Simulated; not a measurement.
**As: one candidate of a structure search**

The task: take a trial cell of As to zero force and stress.

Computed with an electronic-structure code (DFT PBE, scalar-relativistic, plane waves, PAW, unless a step's input says otherwise).

## Step 1: The starting structure

Symmetry: I4_1/amd, No. 141, tetragonal system. Conventional cell: a = 3.282 Å, b = 3.282 Å, c = 11.625 Å, α = 90.00°, β = 90.00°, γ = 90.00°. As (site symmetry 2mm) has 6 As at 2.52 to 2.53 Å as nearest neighbours.

Coordinates:

```xyz
4
Lattice="-1.6408 1.6408 5.8124 1.6408 -1.6408 5.8124 1.6408 1.6408 -5.8124" Properties=species:S:1:pos:R:3 pbc="T T T"
As    0.0000    0.0000    9.2121
As    0.0000    1.6408    0.4935
As    0.0000    1.6408    5.3189
As    0.0000    0.0000    2.4127
```

A structure generator made this guess: 6-connected net of one element (I4_1/amd, No. 141). Lengths come from tabulated atomic sizes and are only a guess.

## Step 2: Probe: one point on a coarse mesh

File input.yaml:

```yaml
crystal:
  lattice:
    - [-1.64084861, 1.64084861, 5.81238844]
    - [1.64084861, -1.64084861, 5.81238844]
    - [1.64084861, 1.64084861, -5.81238844]
  atoms:
    - { symbol: As, position: [0.792453, 0.792453, 0.0] }
    - { symbol: As, position: [0.542453, 0.042453, 0.5] }
    - { symbol: As, position: [0.957547, 0.457547, 0.5] }
    - { symbol: As, position: [0.207547, 0.207547, 0.0] }
basis:
  ecutwfc: 420
kpoints:
  mp_grid: { grid: [8, 8, 8] }
hamiltonian:
  xc: pbe
scf:
  occupations: { method: gaussian, width: 0.1 }
  lower_state_search: "off"
output:
  forces: true
  stress: true
  eigenvalues: true
```

Started as:

```
> dft run input.yaml --threads 1 --pin off --max-ram 2560MiB --backend cpu --events-out ev --progress --plain --runs-dir out
```

Standard output (excerpt; [...] marks lines left out):

```text
[...]
SCF converged after 7 iterations
Free energy (F): -19421.454977 eV
[...]
E sigma→0 (E₀):  -19421.450219 eV
Entropy (-TS):   -0.009516 eV (-2.379 meV/atom)
Fermi energy:    16.182867 eV
[...]
--- Forces (eV/Å), atoms counted from 1 ---
  atom   1  As    -0.00000000    -0.00000000    -0.14139621
  atom   2  As    -0.00000000    -0.00000000    -0.14139621
  atom   3  As     0.00000000    -0.00000000     0.14139621
  atom   4  As     0.00000000    -0.00000000     0.14139621
[...]
--- Stress (GPa, compression-positive) ---
       35.594528      -0.000000      -0.000000
       -0.000000      35.594528      -0.000000
       -0.000000       0.000000      39.765858
  P = ⅓ Tr σ = 36.9850 GPa (369.850 kbar)
--- Band table (eV; the first three rows and the last of 59) ---
[...]
```

Wall time 7.5 s (1 thread of Arm Neoverse V1, shared host); peak memory 0.36 GiB.

Read-out: pressure 37.0 GPa, largest force 0.14 eV/Å, gap on this mesh none (metal). A cheap, loose relaxation comes first.

## Step 3: A loose first relaxation

Edit input.yaml of step 2 so:

```diff
@@ -23 +23,6 @@
   eigenvalues: true
+relax:
+  adjacent_minimum: "off"
+  f_tol: 0.04
+  max_steps: 70
+  cell: { stress_tol: 0.4 }
```

Started as:

```
> dft run input.yaml --threads 1 --pin off --max-ram 2560MiB --backend cpu --events-out ev --progress --plain --runs-dir out
```

Standard output:

```text
Warning: RAYON_NUM_THREADS=1 ignored (pool sized by the plan → 1); use --threads N
basis.fft_grid_basis auto: the FFT boxes are laid along the combinations [[1, 0, 1], [0, 1, 1], [0, 0, 1]] of the cell's own vectors, 3.282, 3.282 and 6.258 Å long. The dense box has 24×24×45 points. Along the cell's own vectors, as sized, it would have 45×45×45, 3.52 times as many. Of the 16 symmetry operations that the crystal satisfies within crystal.symmetry.tolerance (time reversal apart; of a slab, those that keep its plane) the dense box along the cell's own vectors carries 16, and the one as laid loses 12 of those. basis.fft_grid_basis: typed keeps the cell's own vectors: state it where this run's energies or levels are differenced outside the engine with another run's, or held beside a run that keeps those vectors.
Engine: dft, aarch64-unknown-linux-gnu
Pseudopotentials: kind: paw
Pseudopotential: As, paw, valence charge 15, recommended cutoff 420 eV (normal), As.paw
Functional definition: PBE
  parameter kappa = 0.804
  parameter beta = 0.06672455060314922
  exchange = pbe_x(kappa = kappa, mu = beta*pi^2/3)
  correlation = pbe_c(beta = beta)
Crystal: 4 atoms, lattice volume = 62.597 Å³
Basis set: ecut = 420 eV, 1231 PW (Γ), FFT grids on a1+a3, a2+a3, a3, exchange–correlation on 48×48×90 points (8 copies of the dense FFT grid, shifted against one another)
Bands: 36, of which v1, the nominal top of the filled ones, is band 30 counted from 1 (29 counted from 0)
Symmetry: 16 space group operations
Space group: I41/amd (ITA 141), of the structure as read, at distance tolerance 4.0e-5 Å
k-points: 59 of 512
Non-local potential: As, projectors of the file, l = 0: 2, l = 1: 2, l = 2: 3, l = 3: 1
PAW form: soft (Blöchl's): semilocal exchange-correlation on the pseudo side does not see the compensation charge
PAW one-centre angular grid: As, 590 points (default); XC on 64 Gauss nodes
Initial density: superposition of atomic densities (neutral atoms: chi_scale 0, normalization atom), corrected by the library's trained network
Initial wavefunctions: pseudopotential atomic-orbital guess
Functional: x = pbe(κ = 0.804, μ = 0.2195149727645171), c = pbe(β = 0.06672455060314922)
SCF iter   1: F=—  HF=-19421.455457 eV  |F-HF|=—  |Δ(HF+E_count)|=         —  Δρ=4.29e-3  dr2=8.66e-3  ethr=1.77e-3  ⟨swp⟩=5.4  Hψ=7913  notcnv=0
preconditioner: auto → Kerker (q_TF=auto, 2.709 Å⁻¹)  [metal: Δε(μ)=0.053 eV  Ē_g=10.700 eV  σ=0.100 eV  W_gap=0.28  n_scr=24 (ndim 8)  ℏωp=21.0 eV  f_vac=0.000  D(μ)=1.92/eV (n_scr^D=12)]
SCF iter   2: F=—  HF=-19421.455031 eV  |F-HF|=—  |Δ(HF+E_count)|=   4.27e-4  Δρ=2.73e-3  dr2=3.91e-3  ethr=1.44e-5  ⟨swp⟩=1.0  Hψ=2607  notcnv=0
SCF iter   3: F=—  HF=-19421.455092 eV  |F-HF|=—  |Δ(HF+E_count)|=   6.13e-5  Δρ=3.80e-4  dr2=7.25e-5  ethr=6.52e-6  ⟨swp⟩=2.0  Hψ=2635  notcnv=0
SCF iter   4: F=—  HF=-19421.454990 eV  |F-HF|=—  |Δ(HF+E_count)|=   1.02e-4  Δρ=2.79e-4  dr2=3.25e-5  ethr=1.21e-7  ⟨swp⟩=2.0  Hψ=3818  notcnv=0
SCF iter   5: F=—  HF=-19421.454981 eV  |F-HF|=—  |Δ(HF+E_count)|=   9.54e-6  Δρ=5.57e-5  dr2=1.62e-6  ethr=5.41e-8  ⟨swp⟩=2.0  Hψ=3819  notcnv=0
SCF iter   6: F=—  HF=-19421.454977 eV  |F-HF|=—  |Δ(HF+E_count)|=   3.54e-6  Δρ=1.40e-5  dr2=1.27e-7  ethr=2.69e-9  ⟨swp⟩=2.0  Hψ=3819  notcnv=0
SCF iter   7: F=-19421.454977 eV  HF=-19421.454977 eV  |F-HF|=6.44e-9  |Δ(HF+E_count)|=   8.26e-9  Δρ=3.72e-6  dr2=1.17e-8  ethr=1.67e-10  ⟨swp⟩=6.7  Hψ=8679  notcnv=0
SCF 1 converged in 7 iterations: F = -19421.454977 eV  dr2 = 1.17e-8
relax step   1: F+E_penalty+E_count = -19421.45497721 eV  Δ(F+E_penalty+E_count) = +0.000e0 eV  max|allowed force component| = 1.414e-1 eV/Å  Δτ_max = 0.0000 Å  P = +36.985 GPa  Ω = 62.597 Å³  (7 SCF iters, dr2 threshold 1.00e-7 eV, accepted)
Crystal: 4 atoms, lattice volume = 70.785 Å³
Basis set: ecut = 420 eV, 1381 PW (Γ), FFT grids on a1+a3, a2+a3, a3, exchange–correlation on 48×48×90 points (8 copies of the dense FFT grid, shifted against one another)
Initial density: handed on by an earlier stage of this run
Initial wavefunctions: those handed on with the density
iter 1 solved again at ethr=1.87e-5 eV; its pass at ethr=3.10e-3 eV (dr2=1.12e-2 eV) is discarded
SCF iter   1: F=—  HF=-19422.768769 eV  |F-HF|=—  |Δ(HF+E_count)|=         —  Δρ=4.02e-3  dr2=1.13e-2  ethr=1.87e-5  ⟨swp⟩=2.0  Hψ=11627  notcnv=0
preconditioner: auto → Kerker (q_TF=auto, 2.654 Å⁻¹)  [metal: Δε(μ)=0.084 eV  Ē_g=9.857 eV  σ=0.100 eV  W_gap=0.43  n_scr=24 (ndim 8)  ℏωp=19.7 eV  f_vac=0.000  D(μ)=1.23/eV (n_scr^D=2)]
SCF iter   2: F=—  HF=-19422.769902 eV  |F-HF|=—  |Δ(HF+E_count)|=   1.13e-3  Δρ=2.80e-3  dr2=5.86e-3  ethr=1.87e-5  ⟨swp⟩=2.0  Hψ=3517  notcnv=0
SCF iter   3: F=—  HF=-19422.770764 eV  |F-HF|=—  |Δ(HF+E_count)|=   8.63e-4  Δρ=8.25e-4  dr2=7.49e-4  ethr=9.76e-6  ⟨swp⟩=2.1  Hψ=3892  notcnv=0
SCF iter   4: F=—  HF=-19422.770528 eV  |F-HF|=—  |Δ(HF+E_count)|=   2.36e-4  Δρ=3.23e-4  dr2=9.89e-5  ethr=1.25e-6  ⟨swp⟩=2.0  Hψ=3891  notcnv=0
SCF iter   5: F=—  HF=-19422.770593 eV  |F-HF|=—  |Δ(HF+E_count)|=   6.47e-5  Δρ=7.84e-5  dr2=4.86e-6  ethr=1.65e-7  ⟨swp⟩=2.0  Hψ=2718  notcnv=0
SCF iter   6: F=-19422.770595 eV  HF=-19422.770596 eV  |F-HF|=3.80e-7  |Δ(HF+E_count)|=   2.90e-6  Δρ=1.77e-5  dr2=2.13e-7  ethr=6.67e-10  ⟨swp⟩=4.0  Hψ=11150  notcnv=0
SCF 2 converged in 6 iterations: F = -19422.770595 eV  dr2 = 2.13e-7
relax step   2: F+E_penalty+E_count = -19422.77059535 eV  Δ(F+E_penalty+E_count) = -1.316e0 eV  max|allowed force component| = 1.024e-1 eV/Å  Δτ_max = 0.0028 Å  P = +15.860 GPa  Ω = 70.785 Å³  energy of the carried Pulay correction = -1.684e-3 eV  (6 SCF iters, dr2 threshold 4.00e-7 eV, accepted)
Crystal: 4 atoms, lattice volume = 77.689 Å³
Basis set: ecut = 420 eV, 1493 PW (Γ), FFT grids on a1+a3, a2+a3, a3, exchange–correlation on 48×48×90 points (8 copies of the dense FFT grid, shifted against one another)
iter 1 solved again at ethr=9.25e-6 eV; its pass at ethr=3.10e-3 eV (dr2=5.55e-3 eV) is discarded
SCF iter   1: F=—  HF=-19423.221444 eV  |F-HF|=—  |Δ(HF+E_count)|=         —  Δρ=2.60e-3  dr2=5.55e-3  ethr=9.25e-6  ⟨swp⟩=2.4  Hψ=12370  notcnv=0
preconditioner: auto → Kerker (q_TF=auto, 2.613 Å⁻¹)  [metal: Δε(μ)=0.017 eV  Ē_g=9.280 eV  σ=0.100 eV  W_gap=0.10  n_scr=24 (ndim 8)  ℏωp=18.8 eV  f_vac=0.000  D(μ)=1.50/eV (n_scr^D=2)]
SCF iter   2: F=—  HF=-19423.221747 eV  |F-HF|=—  |Δ(HF+E_count)|=   3.04e-4  Δρ=1.82e-3  dr2=2.92e-3  ethr=9.25e-6  ⟨swp⟩=2.0  Hψ=3345  notcnv=0
SCF iter   3: F=—  HF=-19423.222081 eV  |F-HF|=—  |Δ(HF+E_count)|=   3.34e-4  Δρ=5.33e-4  dr2=3.50e-4  ethr=4.86e-6  ⟨swp⟩=2.1  Hψ=2972  notcnv=0
SCF iter   4: F=—  HF=-19423.222058 eV  |F-HF|=—  |Δ(HF+E_count)|=   2.29e-5  Δρ=2.14e-4  dr2=4.42e-5  ethr=5.84e-7  ⟨swp⟩=2.0  Hψ=3893  notcnv=0
SCF iter   5: F=—  HF=-19423.222089 eV  |F-HF|=—  |Δ(HF+E_count)|=   3.08e-5  Δρ=5.38e-5  dr2=2.88e-6  ethr=7.36e-8  ⟨swp⟩=2.1  Hψ=2842  notcnv=0
SCF iter   6: F=-19423.222091 eV  HF=-19423.222091 eV  |F-HF|=3.40e-8  |Δ(HF+E_count)|=   1.95e-6  Δρ=1.37e-5  dr2=1.50e-7  ethr=6.67e-10  ⟨swp⟩=4.5  Hψ=10968  notcnv=0
SCF 3 converged in 6 iterations: F = -19423.222091 eV  dr2 = 1.50e-7
relax step   3: F+E_penalty+E_count = -19423.22209113 eV  Δ(F+E_penalty+E_count) = -4.515e-1 eV  max|allowed force component| = 1.423e-1 eV/Å  Δτ_max = 0.0016 Å  P = +5.143 GPa  Ω = 77.689 Å³  energy of the carried Pulay correction = -2.952e-3 eV  (6 SCF iters, dr2 threshold 4.00e-7 eV, accepted)
[... from here on, the SCF cycles and remarks between the steps are left out ...]
relax step   4: F+E_penalty+E_count = -19423.30459844 eV  Δ(F+E_penalty+E_count) = -8.251e-2 eV  max|allowed force component| = 1.792e-1 eV/Å  Δτ_max = 0.0045 Å  P = +0.934 GPa  Ω = 81.580 Å³  energy of the carried Pulay correction = -3.614e-3 eV  (6 SCF iters, dr2 threshold 4.00e-7 eV, accepted)
relax step   5: F+E_penalty+E_count = -19423.34153314 eV  Δ(F+E_penalty+E_count) = -3.693e-2 eV  max|allowed force component| = 9.009e-2 eV/Å  Δτ_max = 0.0336 Å  P = -0.855 GPa  Ω = 84.109 Å³  energy of the carried Pulay correction = -4.026e-3 eV  (6 SCF iters, dr2 threshold 4.00e-7 eV, accepted)
relax step   6: F+E_penalty+E_count = -19423.34451780 eV  Δ(F+E_penalty+E_count) = -2.985e-3 eV  max|allowed force component| = 3.115e-2 eV/Å  Δτ_max = 0.0138 Å  P = -0.423 GPa  Ω = 83.892 Å³  energy of the carried Pulay correction = -3.991e-3 eV  (5 SCF iters, dr2 threshold 4.00e-7 eV, accepted)
relax step   7: F+E_penalty+E_count = -19423.34555616 eV  Δ(F+E_penalty+E_count) = -1.038e-3 eV  max|allowed force component| = 2.061e-3 eV/Å  Δτ_max = 0.0051 Å  P = +0.107 GPa  Ω = 83.277 Å³  energy of the carried Pulay correction = -3.892e-3 eV  (5 SCF iters, dr2 threshold 4.00e-7 eV, accepted)
relax step   8: F+E_penalty+E_count = -19423.37510862 eV  Δ(F+E_penalty+E_count) = -2.955e-2 eV  max|allowed force component| = 6.560e-3 eV/Å  Δτ_max = 0.0000 Å  P = +0.734 GPa  Ω = 83.277 Å³  stress off target by 1.22e0 GPa  SCF on the basis re-selected at this cell (its energy is not comparable with the rows above)  (5 SCF iters)
relax step   9: F+E_penalty+E_count = -19423.38103027 eV  Δ(F+E_penalty+E_count) = -5.922e-3 eV  max|allowed force component| = 5.283e-3 eV/Å  Δτ_max = 0.0052 Å  P = +0.169 GPa  Ω = 84.479 Å³  energy of the carried Pulay correction = -1.907e-4 eV  (5 SCF iters, dr2 threshold 4.00e-7 eV, accepted)
relax step  10: F+E_penalty+E_count = -19423.38283882 eV  Δ(F+E_penalty+E_count) = -1.809e-3 eV  max|allowed force component| = 3.327e-3 eV/Å  Δτ_max = 0.0034 Å  P = +0.020 GPa  Ω = 85.042 Å³  energy of the carried Pulay correction = -2.896e-4 eV  (4 SCF iters, dr2 threshold 4.00e-7 eV, accepted)
relax step  11: F+E_penalty+E_count = -19423.37723406 eV  Δ(F+E_penalty+E_count) = +5.605e-3 eV  max|allowed force component| = 6.932e-2 eV/Å  Δτ_max = 0.0128 Å  P = -0.124 GPa  Ω = 86.838 Å³  energy of the carried Pulay correction = -6.493e-4 eV  (7 SCF iters, rejected (line search))
relax step  12: F+E_penalty+E_count = -19423.38449280 eV  Δ(F+E_penalty+E_count) = -1.654e-3 eV  max|allowed force component| = 1.007e-2 eV/Å  Δτ_max = 0.0019 Å  P = -0.047 GPa  Ω = 85.648 Å³  energy of the carried Pulay correction = -4.039e-4 eV  (8 SCF iters, accepted)
iter 1 solved again at ethr=1.60e-8 eV; its pass at ethr=3.10e-3 eV (dr2=9.58e-6 eV) is discarded
SCF iter   1: F=—  HF=-19423.384915 eV  |F-HF|=—  |Δ(HF+E_count)|=         —  Δρ=4.32e-5  dr2=1.23e-7  ethr=1.60e-8  ⟨swp⟩=2.9  Hψ=12443  notcnv=0
preconditioner: auto → Kerker (q_TF=auto, 2.571 Å⁻¹)  [metal: Δε(μ)=0.012 eV  Ē_g=8.868 eV  σ=0.100 eV  W_gap=0.06  n_scr=24 (ndim 8)  ℏωp=17.9 eV  f_vac=0.002  D(μ)=2.30/eV (n_scr^D=12)]
SCF iter   2: F=—  HF=-19423.384957 eV  |F-HF|=—  |Δ(HF+E_count)|=   4.15e-5  Δρ=2.39e-5  dr2=6.83e-8  ethr=2.05e-10  ⟨swp⟩=2.0  Hψ=3895  notcnv=0
SCF iter   3: F=—  HF=-19423.384959 eV  |F-HF|=—  |Δ(HF+E_count)|=   2.36e-6  Δρ=8.14e-6  dr2=1.20e-8  ethr=1.14e-10  ⟨swp⟩=2.0  Hψ=2715  notcnv=0
SCF iter   4: F=-19423.384959 eV  HF=-19423.384959 eV  |F-HF|=3.16e-9  |Δ(HF+E_count)|=   2.21e-7  Δρ=1.04e-6  dr2=4.43e-10  ethr=4.27e-12  ⟨swp⟩=2.7  Hψ=8013  notcnv=0
SCF 13 converged in 4 iterations: F = -19423.384959 eV  dr2 = 4.43e-10
relax step  13: F+E_penalty+E_count = -19423.38495926 eV  Δ(F+E_penalty+E_count) = -4.665e-4 eV  max|allowed force component| = 1.016e-2 eV/Å  Δτ_max = 0.0000 Å  P = -0.049 GPa  Ω = 85.648 Å³  stress off target by 5.86e-2 GPa  SCF on the basis re-selected at this cell (its energy is not comparable with the rows above)  (4 SCF iters)
basis re-selected at this cell: Δ(F+E_penalty+E_count) = -4.665e-4 eV, ΔP = -0.002 GPa vs the last step (what re-selecting the basis moved, of the pressure what is left beyond the Pulay correction that the steps carried, after the strain that the cell walked since its last selection, with what the two solves' SCF thresholds leave and, on support functions, any second-order correction that the steps lacked; it is no measure of the basis error at this ecutwfc). This SCF's stress stands 5.86e-2 GPa from its target on what of the cell is left free (relax.cell.stress_tol is 4.00e-1 GPa) and its largest allowed force component is 1.02e-2 eV/Å (relax.f_tol is 4.00e-2 eV/Å): within both
SCF converged after 4 iterations
Free energy (F): -19423.384959 eV
Harris-Foulkes:  -19423.384959 eV  (|F-HF|=3.16e-9)
Internal energy: -19423.373474 eV  (E = F + TS)
E sigma→0 (E₀):  -19423.379217 eV
Entropy (-TS):   -0.011485 eV (-2.871 meV/atom)
Fermi energy:    10.286227 eV
--- Per-component energies (eV) ---
  E_band       = -931.644318
  E_kinetic    = 407.882106
  E_local      = -6608.145551  (includes V_loc(G=0)·N_el)
  E_nonlocal   = -2683.295226
  E_hartree    = 3667.461322
  E_xc         = -316.146478
  E_vxc        = -315.840187  (∫ρ·V_xc dr)
  E_paw        = -7337.731954  (= ΣΔE_a)
  E_vpaw       = 932.834291  (= ΣTr[D̂ρ^β])
  E_aug_tail   = 0.000030  (compensation charges beyond the density's cutoff)
  E_ewald      = -6553.397723
  E_smearing   = -0.011485  (= −TS)
  E_closure    = -0.000000  (closes the sum)
  Σ components = -19423.384959   (vs F -19423.384959, Δ=0.00e0)
--- Forces (eV/Å), atoms counted from 1 ---
  atom   1  As    -0.00000000     0.00000000    -0.01015676
  atom   2  As     0.00000000     0.00000000    -0.01015676
  atom   3  As    -0.00000000     0.00000000     0.01015676
  atom   4  As    -0.00000000    -0.00000000     0.01015676
  max |Σ_I F_I| component: 5.20e-18 eV/Å
--- Stress (GPa, compression-positive) ---
       -0.058624      -0.000000       0.000000
       -0.000000      -0.058624       0.000000
        0.000000      -0.000000      -0.029479
  P = ⅓ Tr σ = -0.0489 GPa (-0.489 kbar)
--- Band table (eV; the first three rows and the last of 59) ---
  k-point 0: bands = ["-25.5710", "-25.5686", "-25.5506", "-25.5505", "-25.5236", "-25.5236", "-25.5134", "-25.5134", "-25.5101", "-25.5066", "-25.5007", "-25.4967", "-25.4961", "-25.4931", "-25.4931", "-25.4908", "-25.4896", "-25.4896", "-25.4676", "-25.4654", "-4.1342", "-2.8787", "0.9312", "4.4057", "8.3137", "8.3137", "8.4184", "8.4184", "8.5963", "8.6885", "11.3152", "12.4713", "14.8076", "14.8076", "14.9116", "15.3497"]
  k-point 1: bands = ["-25.5692", "-25.5672", "-25.5465", "-25.5455", "-25.5333", "-25.5230", "-25.5218", "-25.5136", "-25.5092", "-25.5052", "-25.5047", "-25.5014", "-25.5005", "-25.4962", "-25.4893", "-25.4873", "-25.4845", "-25.4798", "-25.4665", "-25.4654", "-3.7783", "-2.5255", "0.9804", "3.4742", "6.4477", "7.3352", "7.3357", "9.0081", "9.0640", "11.4789", "11.5283", "12.2578", "13.7727", "14.3152", "14.5434", "14.6179"]
  k-point 2: bands = ["-25.5609", "-25.5601", "-25.5412", "-25.5368", "-25.5336", "-25.5310", "-25.5182", "-25.5174", "-25.5128", "-25.5095", "-25.5086", "-25.5080", "-25.4985", "-25.4936", "-25.4919", "-25.4856", "-25.4812", "-25.4740", "-25.4706", "-25.4683", "-2.7299", "-1.4977", "0.9070", "2.0466", "5.8296", "5.8397", "5.9132", "8.9570", "9.2642", "10.1626", "10.8612", "12.4733", "12.6252", "12.9975", "14.8563", "15.2956"]
  k-point 58: bands = ["-25.5698", "-25.5698", "-25.5506", "-25.5506", "-25.5243", "-25.5243", "-25.5111", "-25.5111", "-25.5073", "-25.5073", "-25.5011", "-25.5011", "-25.4977", "-25.4977", "-25.4920", "-25.4920", "-25.4866", "-25.4866", "-25.4665", "-25.4665", "-3.6298", "-3.6298", "2.6099", "2.6099", "7.9089", "7.9089", "8.5971", "8.5971", "8.9870", "8.9870", "12.4405", "12.4405", "13.6490", "13.6490", "14.8076", "14.8076"]
--- Relaxed structure (11 steps of the walk, 10 accepted, 2 SCFs on fresh bases) ---
  F+E_penalty+E_count = -19423.38495926 eV   max|allowed force component| = 1.016e-2 eV/Å   (the final SCF, on the basis selected at the relaxed cell)
  cell:  # Å, volume = 85.6478 Å³
    - [-1.7415516493662615, 1.7415516493662615, 7.0596557337056876]
    - [1.7415516493662615, -1.7415516493662615, 7.0596557337056876]
    - [1.7415516493662615, 1.7415516493662615, -7.0596557337056876]
  atoms:
    - { symbol: As, position: [0.7874305262590239, 0.7874305262590239, -1.3873699460912131e-33] }
    - { symbol: As, position: [0.5374305262590239, 0.037430526259023884, 0.49999999999999994] }
    - { symbol: As, position: [0.9625694737409762, 0.4625694737409762, 0.49999999999999994] }
    - { symbol: As, position: [0.21256947374097607, 0.21256947374097607, 9.87133387230307e-35] }
```

Run time: 1.9 min. Hardware: 1 thread of Arm Neoverse V1, shared host; peak memory 0.41 GiB.

The steps of the relaxation:

```
step  E - E(step 1) (eV/cell)  largest force component (eV/Å)  pressure (GPa)  volume (Å³)
   1                   0.0000                          0.1414           36.98        62.60
   2                  -1.3156                          0.1024           15.86        70.79
   3                  -1.7671                          0.1423            5.14        77.69
   4                  -1.8496                          0.1792            0.93        81.58
   5                  -1.8866                          0.0901           -0.86        84.11
   6                  -1.8895                          0.0312           -0.42        83.89
   7                  -1.8906                          0.0021            0.11        83.28
   8                  -1.9201                          0.0066            0.73        83.28
   9                  -1.9261                          0.0053            0.17        84.48
  10                  -1.9279                          0.0033            0.02        85.04
  11                  -1.9223                          0.0693           -0.12        86.84
  12                  -1.9295                          0.0101           -0.05        85.65
  13                  -1.9300                          0.0102           -0.05        85.65
```

Step 1 is the start. Steps 8, 13 each repeat the geometry before them on a plane-wave basis chosen anew, so the energy can jump there without any move. Step 11 was tried and not accepted.

Lengths and angles in the start's conventional setting:

|  | before | after | change |
| --- | --- | --- | --- |
| a (Å) | 3.282 | 3.483 | +6.1 % |
| b (Å) | 3.282 | 3.483 | +6.1 % |
| c (Å) | 11.625 | 14.119 | +21.5 % |
| volume (Å³/atom) | 15.65 | 21.41 | +36.8 % |
| shortest distance (Å) | 2.522 | 2.680 | +6.3 % |
| space group (0.01 Å) | I4_1/amd | I4_1/amd | same |


The run keeps the 16 symmetry operations of the start, so it could not have lowered the symmetry.

[end of part 1 of 2]
